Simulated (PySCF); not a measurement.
# C7H6FO+: a tour of settings, part 2 of 2

PySCF 2.14.0. Atoms count from 0. The steps go on from the part before.

## (5) Indirect couplings: BHandHLYP/pcSseg-1

What the job is given:

```
{"job": {"kind": "j", "xc": "BHandHLYP", "basis": "pcSseg-1", "scf": {"conv": 1e-07}}, "charge": 1, "multiplicity": 1}
C     -2.792670    -1.009005    -0.163799
C     -1.738567    -0.436111    -0.718119
C     -0.989902     0.652618    -0.017674
F     -1.510843     1.040290     1.160500
C     -0.272043     1.642955    -0.760035
O      0.099775     2.493221    -1.438506
C      0.538014     0.475136     0.044071
C      1.654934     0.082673     0.373271
C      2.956264    -0.339504     0.692822
H     -3.157502    -0.732585     0.812081
H     -3.333905    -1.777242    -0.688535
H     -1.356823    -0.702218    -1.691953
H      2.905919    -1.069828     1.507038
H      3.430223    -0.815076    -0.168476
H      3.562711     0.502666     1.035401
```

Level: BHandHLYP/pcSseg-1 indirect spin-spin coupling, non-relativistic, gas phase.

What it wrote:

```text
final grid: 133504 points
cycle   1  E = -444.4351740098  dE =  2.406e+00  |g| = 1.013e+00  |ddm| = 4.035e+00
cycle   2  E = -444.0457329339  dE =  3.894e-01  |g| = 1.822e+00  |ddm| = 2.286e+00
cycle   3  E = -444.6551409051  dE = -6.094e-01  |g| = 1.880e-01  |ddm| = 1.418e+00
cycle   4  E = -444.6610119360  dE = -5.871e-03  |g| = 9.097e-02  |ddm| = 2.331e-01
cycle   5  E = -444.6625520232  dE = -1.540e-03  |g| = 2.141e-02  |ddm| = 9.275e-02
cycle   6  E = -444.6626569538  dE = -1.049e-04  |g| = 7.856e-03  |ddm| = 2.706e-02
cycle   7  E = -444.6626813408  dE = -2.439e-05  |g| = 4.953e-03  |ddm| = 1.286e-02
cycle   8  E = -444.6626923899  dE = -1.105e-05  |g| = 1.631e-03  |ddm| = 7.904e-03
cycle   9  E = -444.6626951529  dE = -2.763e-06  |g| = 8.070e-04  |ddm| = 5.675e-03
cycle  10  E = -444.6626955875  dE = -4.346e-07  |g| = 2.342e-04  |ddm| = 2.496e-03
cycle  11  E = -444.6626956287  dE = -4.111e-08  |g| = 8.936e-05  |ddm| = 7.581e-04
converged SCF energy = -444.6626956287

Indirect spin-spin couplings (Hz)
  i      j    bonds     total        FC       PSO       DSO        SD
  0 C    3 F    3      6.190     7.877    -1.378     0.037    -0.346
  0 C    9 H    1    180.035   179.576    -0.145     0.604         -
  0 C   10 H    1    184.835   184.446    -0.131     0.519         -
  0 C   11 H    2     -9.285    -7.600    -1.132    -0.553         -
  0 C   14 H    6      0.703     0.741     0.137    -0.175         -
  1 C    3 F    2     20.775    21.302    -1.835    -0.035     1.344
  1 C    9 H    2    -10.761    -9.040    -1.260    -0.461         -
  1 C   10 H    2     -3.907    -2.175    -1.266    -0.467         -
  1 C   11 H    1    187.848   186.698     0.239     0.911         -
  1 C   12 H    5      1.965     1.984     0.048    -0.068         -
  1 C   13 H    5      1.402     1.423     0.040    -0.061         -
  1 C   14 H    5      4.591     4.621     0.147    -0.178         -
  2 C    3 F    1   -238.063  -242.558    -7.304     1.100    10.699
  2 C    9 H    3      8.757     8.804    -0.174     0.127         -
  2 C   10 H    3     15.190    15.258     0.289    -0.357         -
  2 C   11 H    2     11.910    12.002    -0.155     0.063         -
  2 C   12 H    4      9.096     9.126     0.076    -0.106         -
  2 C   13 H    4      1.961     2.048     0.070    -0.157         -
  3 F    4 C    2     23.415    37.510   -12.554     0.092    -1.633
  3 F    5 O    3      3.898     3.863     1.194     0.191    -1.351
  3 F    6 C    2     19.365    19.040     0.423     0.086    -0.185
  3 F    7 C    3     25.927    22.738    -0.657    -0.176     4.023
  3 F    8 C    4     -5.095    -4.939    -0.187    -0.154     0.185
  3 F    9 H    4      1.151     1.435    -1.648     1.335     0.029
  3 F   10 H    4      1.817     2.261     1.166    -1.381    -0.230
  3 F   11 H    3     16.262    17.733     0.559    -2.031     0.000
  3 F   12 H    5     13.683    13.786     0.528    -0.303    -0.328
  3 F   13 H    5     20.477    20.097     0.750    -0.834     0.463
  3 F   14 H    5      1.784     1.912     0.338    -0.474     0.009
  4 C    9 H    4     -2.368    -2.398     0.234    -0.203         -
  4 C   10 H    4     -0.892    -0.921     0.268    -0.239         -
  4 C   11 H    3      1.368     1.274    -0.161     0.255         -
  4 C   12 H    5     -5.132    -5.141     0.205    -0.197         -
  4 C   13 H    5     -2.363    -2.301     0.039    -0.102         -
  4 C   14 H    5     -4.338    -4.283     0.013    -0.069         -
  5 O    9 H    5      0.311     0.273    -0.119     0.157         -
  5 O   10 H    5      0.257     0.248    -0.133     0.142         -
  5 O   12 H    6     -5.264    -5.125    -0.272     0.132         -
  5 O   13 H    6     -2.788    -2.966     0.119     0.059         -
  5 O   14 H    6     -3.483    -3.691     0.171     0.037         -
  6 C    9 H    4     -4.635    -4.611     0.128    -0.152         -
  6 C   10 H    4     -5.670    -5.636     0.196    -0.230         -
  6 C   11 H    3      3.394     3.250    -0.025     0.169         -
  6 C   12 H    3      8.813     8.574     0.556    -0.317         -
  6 C   13 H    3     14.525    14.283     0.544    -0.302         -
  6 C   14 H    3     13.326    13.083     0.552    -0.310         -
  7 C    9 H    5     -0.200    -0.164     0.125    -0.161         -
  7 C   10 H    5      0.789     0.813     0.167    -0.191         -
  7 C   11 H    4     -0.207    -0.099    -0.031    -0.076         -
  7 C   12 H    2    -15.658   -15.204    -0.261    -0.193         -
  7 C   13 H    2    -18.231   -17.571    -0.431    -0.229         -
  7 C   14 H    2    -19.717   -19.094    -0.395    -0.228         -
  8 C   10 H    6     -0.343    -0.315     0.113    -0.140         -
  8 C   12 H    1    158.997   157.166     1.260     0.571         -
  8 C   13 H    1    163.173   161.452     1.159     0.561         -
  8 C   14 H    1    162.790   161.058     1.170     0.561         -
  9 H   10 H    2     -7.298    -7.066     3.292    -3.523         -
  9 H   11 H    3     15.198    16.086     2.298    -3.185         -
 10 H   11 H    3     10.967    11.357     0.283    -0.673         -
 10 H   12 H    7      0.459     0.542     0.301    -0.385         -
 10 H   13 H    7      0.236     0.325     0.335    -0.424         -
 10 H   14 H    7      0.836     0.964     0.561    -0.689         -
 11 H   12 H    6     -0.274    -0.191     0.309    -0.391         -
 11 H   14 H    6     -0.483    -0.360     0.557    -0.681         -
 12 H   13 H    2    -24.834   -24.604     2.641    -2.871         -
 12 H   14 H    2    -26.449   -26.224     2.594    -2.819         -
 13 H   14 H    2    -20.086   -19.845     2.769    -3.011         -
```

Run time: 48 s. Hardware: 1 thread of Arm Neoverse V1, shared host; peak memory 0.88 GiB.

The basis is not made for couplings: without tight functions at the nuclei these values are rough.


| pair | bonds | J (Hz) | Fermi contact (Hz) | dihedral (°) |
| --- | --- | --- | --- | --- |
| C2–F3 | 1 | -238.1 | -242.6 | – |
| C1–H11 | 1 | 187.8 | 186.7 | – |
| C0–H10 | 1 | 184.8 | 184.4 | – |
| C0–H9 | 1 | 180.0 | 179.6 | – |
| C8–H13 | 1 | 163.2 | 161.5 | – |
| C8–H14 | 1 | 162.8 | 161.1 | – |
| C8–H12 | 1 | 159.0 | 157.2 | – |
| H12–H14 | 2 | -26.4 | -26.2 | – |
| H12–H13 | 2 | -24.8 | -24.6 | – |
| F3–C4 | 2 | 23.4 | 37.5 | – |
| C1–F3 | 2 | 20.8 | 21.3 | – |
| H13–H14 | 2 | -20.1 | -19.8 | – |
| C7–H14 | 2 | -19.7 | -19.1 | – |
| F3–C6 | 2 | 19.4 | 19.0 | – |
| C7–H13 | 2 | -18.2 | -17.6 | – |
| C7–H12 | 2 | -15.7 | -15.2 | – |
| F3–C7 | 3 | 25.9 | 22.7 | 58 |
| F3–H11 | 3 | 16.3 | 17.7 | 176 |
| H9–H11 | 3 | 15.2 | 16.1 | 180 |
| C2–H10 | 3 | 15.2 | 15.3 | 179 |
| C6–H13 | 3 | 14.5 | 14.3 | – |
| C6–H14 | 3 | 13.3 | 13.1 | – |
| H10–H11 | 3 | 11.0 | 11.4 | -1 |
| C6–H12 | 3 | 8.8 | 8.6 | – |
| C2–H9 | 3 | 8.8 | 8.8 | -1 |
| C2–H12 | 4 | 9.1 | 9.1 | – |
| C6–H10 | 4 | -5.7 | -5.6 | – |
| F3–C8 | 4 | -5.1 | -4.9 | – |
| C6–H9 | 4 | -4.6 | -4.6 | – |
| C4–H9 | 4 | -2.4 | -2.4 | – |
| C2–H13 | 4 | 2.0 | 2.0 | – |
| F3–H10 | 4 | 1.8 | 2.3 | – |
| F3–H9 | 4 | 1.2 | 1.4 | – |

The spin-dipole term was solved for some atoms only; pairs without it lack that part.

The response was solved for the nuclei of F, H alone, so couplings that need other nuclei can be missing.

Quadrupole couplings from the field gradients of the same density:

| atom | isotope | eQq/h (MHz) | η |
| --- | --- | --- | --- |
| O5 | 17O | 7.761 | 0.80 |

## (6) TDDFT and polarisability: HSE06/def2-SVPD

Same as in step 5 but for these lines:

```diff
@@ -1,2 +1,2 @@
-{"job": {"kind": "j", "xc": "BHandHLYP", "basis": "pcSseg-1", "scf": {"conv": 1e-07}}, "charge": 1, "multiplicity": 1}
+{"job": {"kind": "uv", "xc": "HSE06", "basis": "def2-SVPD", "nstates": 3, "ntriplets": 2, "tda": false, "scf": {"conv": 1e-08, "guess": "atom"}}, "charge": 1, "multiplicity": 1}
 C     -2.792670    -1.009005    -0.163799
```

Level: TDDFT HSE06/def2-SVPD, vertical, gas phase, core orbitals frozen in the response.

What it wrote:

```text
final grid: 133504 points
cycle   1  E = -443.9334229782  dE =  3.017e+00  |g| = 1.085e+00  |ddm| = 9.298e+00
cycle   2  E = -443.5884638413  dE =  3.450e-01  |g| = 1.704e+00  |ddm| = 8.202e+00
cycle   3  E = -444.1337714571  dE = -5.453e-01  |g| = 5.480e-01  |ddm| = 6.274e+00
cycle   4  E = -444.1988965574  dE = -6.513e-02  |g| = 1.042e-01  |ddm| = 1.052e+00
cycle   5  E = -444.2009630458  dE = -2.066e-03  |g| = 4.569e-02  |ddm| = 3.200e-01
cycle   6  E = -444.2012705045  dE = -3.075e-04  |g| = 2.827e-02  |ddm| = 1.155e-01
cycle   7  E = -444.2014850498  dE = -2.145e-04  |g| = 6.555e-03  |ddm| = 1.007e-01
cycle   8  E = -444.2014969799  dE = -1.193e-05  |g| = 1.452e-03  |ddm| = 2.207e-02
cycle   9  E = -444.2014975172  dE = -5.373e-07  |g| = 4.164e-04  |ddm| = 3.318e-03
cycle  10  E = -444.2014975242  dE = -6.976e-09  |g| = 2.290e-04  |ddm| = 1.208e-03
cycle  11  E = -444.2014975375  dE = -1.333e-08  |g| = 6.971e-05  |ddm| = 7.366e-04
cycle  12  E = -444.2014975388  dE = -1.305e-09  |g| = 1.575e-05  |ddm| = 2.305e-04
converged SCF energy = -444.2014975388

Static polarisability (au): isotropic 88.046, principal 56.788 84.180 123.169

Singlet excitations
state   eV       nm        f      main configurations
  1   3.4234    362.2   0.00612   H->L 0.84, H->L+1 0.12
  2   3.7575    330.0   0.02387   H->L+1 0.73, H->L 0.14, H-1->L 0.10
  3   3.9503    313.9   0.00623   H-1->L 0.81, H->L+1 0.14

Triplet excitations (Tamm-Dancoff, eV): 3.0886 3.3813
```

Wall time 68 s (1 thread of Arm Neoverse V1, shared host); peak memory 1.2 GiB.

This run: HOMO -12.28 eV, LUMO -8.41 eV; lowest singlet 3.42 eV.

## (7) Run by run: NMR shifts

Isotropic shieldings (ppm) of some atoms, chosen among heavy atoms and hydrogens apart, with basis size and wall time:

| run | C7 | C0 | C6 | H10 | H9 | F3 | O5 | functions | time |
| --- | --- | --- | --- | --- | --- | --- | --- | --- | --- |
| PBE0/pcSseg-1 | -9.0 | 42.2 | 122.3 | 24.51 | 24.52 | 342.3 | -194.1 | 183 | 28 s |
| wB97X-D/6-311G** in dimethylsulfoxide | -13.8 | 53.5 | 129.3 | 25.39 | 25.28 | 358.6 | -173.9 | 198 | 50 s |

## (8) Run by run: electronic excitations

Excitations and ground-state properties, with basis size and wall time:

| run | lowest singlet (eV) | brightest (eV) | f | gap (eV) | α (Å³) | functions | time |
| --- | --- | --- | --- | --- | --- | --- | --- |
| PBE0/def2-SVPD | 3.48 | 3.82 | 0.021 | 4.64 | 13.01 | 234 | 41 s |
| HSE06/def2-SVPD | 3.42 | 3.76 | 0.024 | 3.86 | 13.05 | 234 | 68 s |

## (9) Summary of results

This closing draws on all 2 parts.

| quantity | value |
| --- | --- |
| ¹³C shifts against TMS (PBE0/pcSseg-1) | 195.9, 157.8, 144.7, 125.7, 85.0, 64.7, 13.3 ppm |
| ¹H shifts against TMS (PBE0/pcSseg-1) | 7.20, 7.20, 5.78, 3.87, 3.86, 3.52 ppm |
| ¹⁹F shifts against CFCl3 (PBE0/pcSseg-1) | -171.3 ppm |
| ¹⁷O shifts against H2O (PBE0/pcSseg-1) | 530.2 ppm |
| lowest singlet (PBE0/def2-SVPD) | 3.48 eV (356 nm), f = 0.006 |
| brightest single state of those computed | state 2, 3.82 eV, f = 0.021 |
| lowest triplet | 3.13 eV |
| largest coupling of the table (BHandHLYP/pcSseg-1) | ¹J(C,F) C2–F3, -238.1 Hz |
| range of the shielding of O5 | -194.1 to -173.9 ppm |
| range of the lowest singlet | 3.42 to 3.48 eV |

In words: Single values in the summary come from the first run of each kind that ended normally (PBE0/pcSseg-1; PBE0/def2-SVPD; BHandHLYP/pcSseg-1), which need not be the best level. The structure rearranged or came apart on optimisation; the results belong to the end geometry, not to the formula as drawn. Shifts at one fixed geometry are not the observed spectrum, which averages over the motion. At PBE0/pcSseg-1: The widest tensor belongs to O5: span 614 ppm, with a paramagnetic part of -589 ppm. The lowest singlet, at 3.48 eV, is HOMO→LUMO 0.81, HOMO→LUMO+1 0.14 and is weak; of the 6 states computed, the strongest absorption comes from state 2 at 3.82 eV. The lowest triplet lies 0.36 eV below the lowest singlet (triplets in Tamm-Dancoff, singlets in full TDDFT). In the run at BHandHLYP/pcSseg-1, the largest coupling of the table is C2–F3, -238.1 Hz, of which the Fermi-contact term gives -242.6 Hz. In ppm, O5 moves most: its shielding spreads over 20.2 ppm, from -194.1 (PBE0/pcSseg-1) to -173.9 (wB97X-D/6-311G** in dimethylsulfoxide). The lowest singlet runs from 3.42 eV (HSE06/def2-SVPD) to 3.48 eV (PBE0/def2-SVPD), while the orbital gap spans 3.86 to 4.64 eV: the excitation energy moves far less from run to run than the orbital gap does. The lowest state need not be the same one in every run. The runs solved for a few states only, so the brightest column depends on that window. Couplings from bases without tight functions are rough.
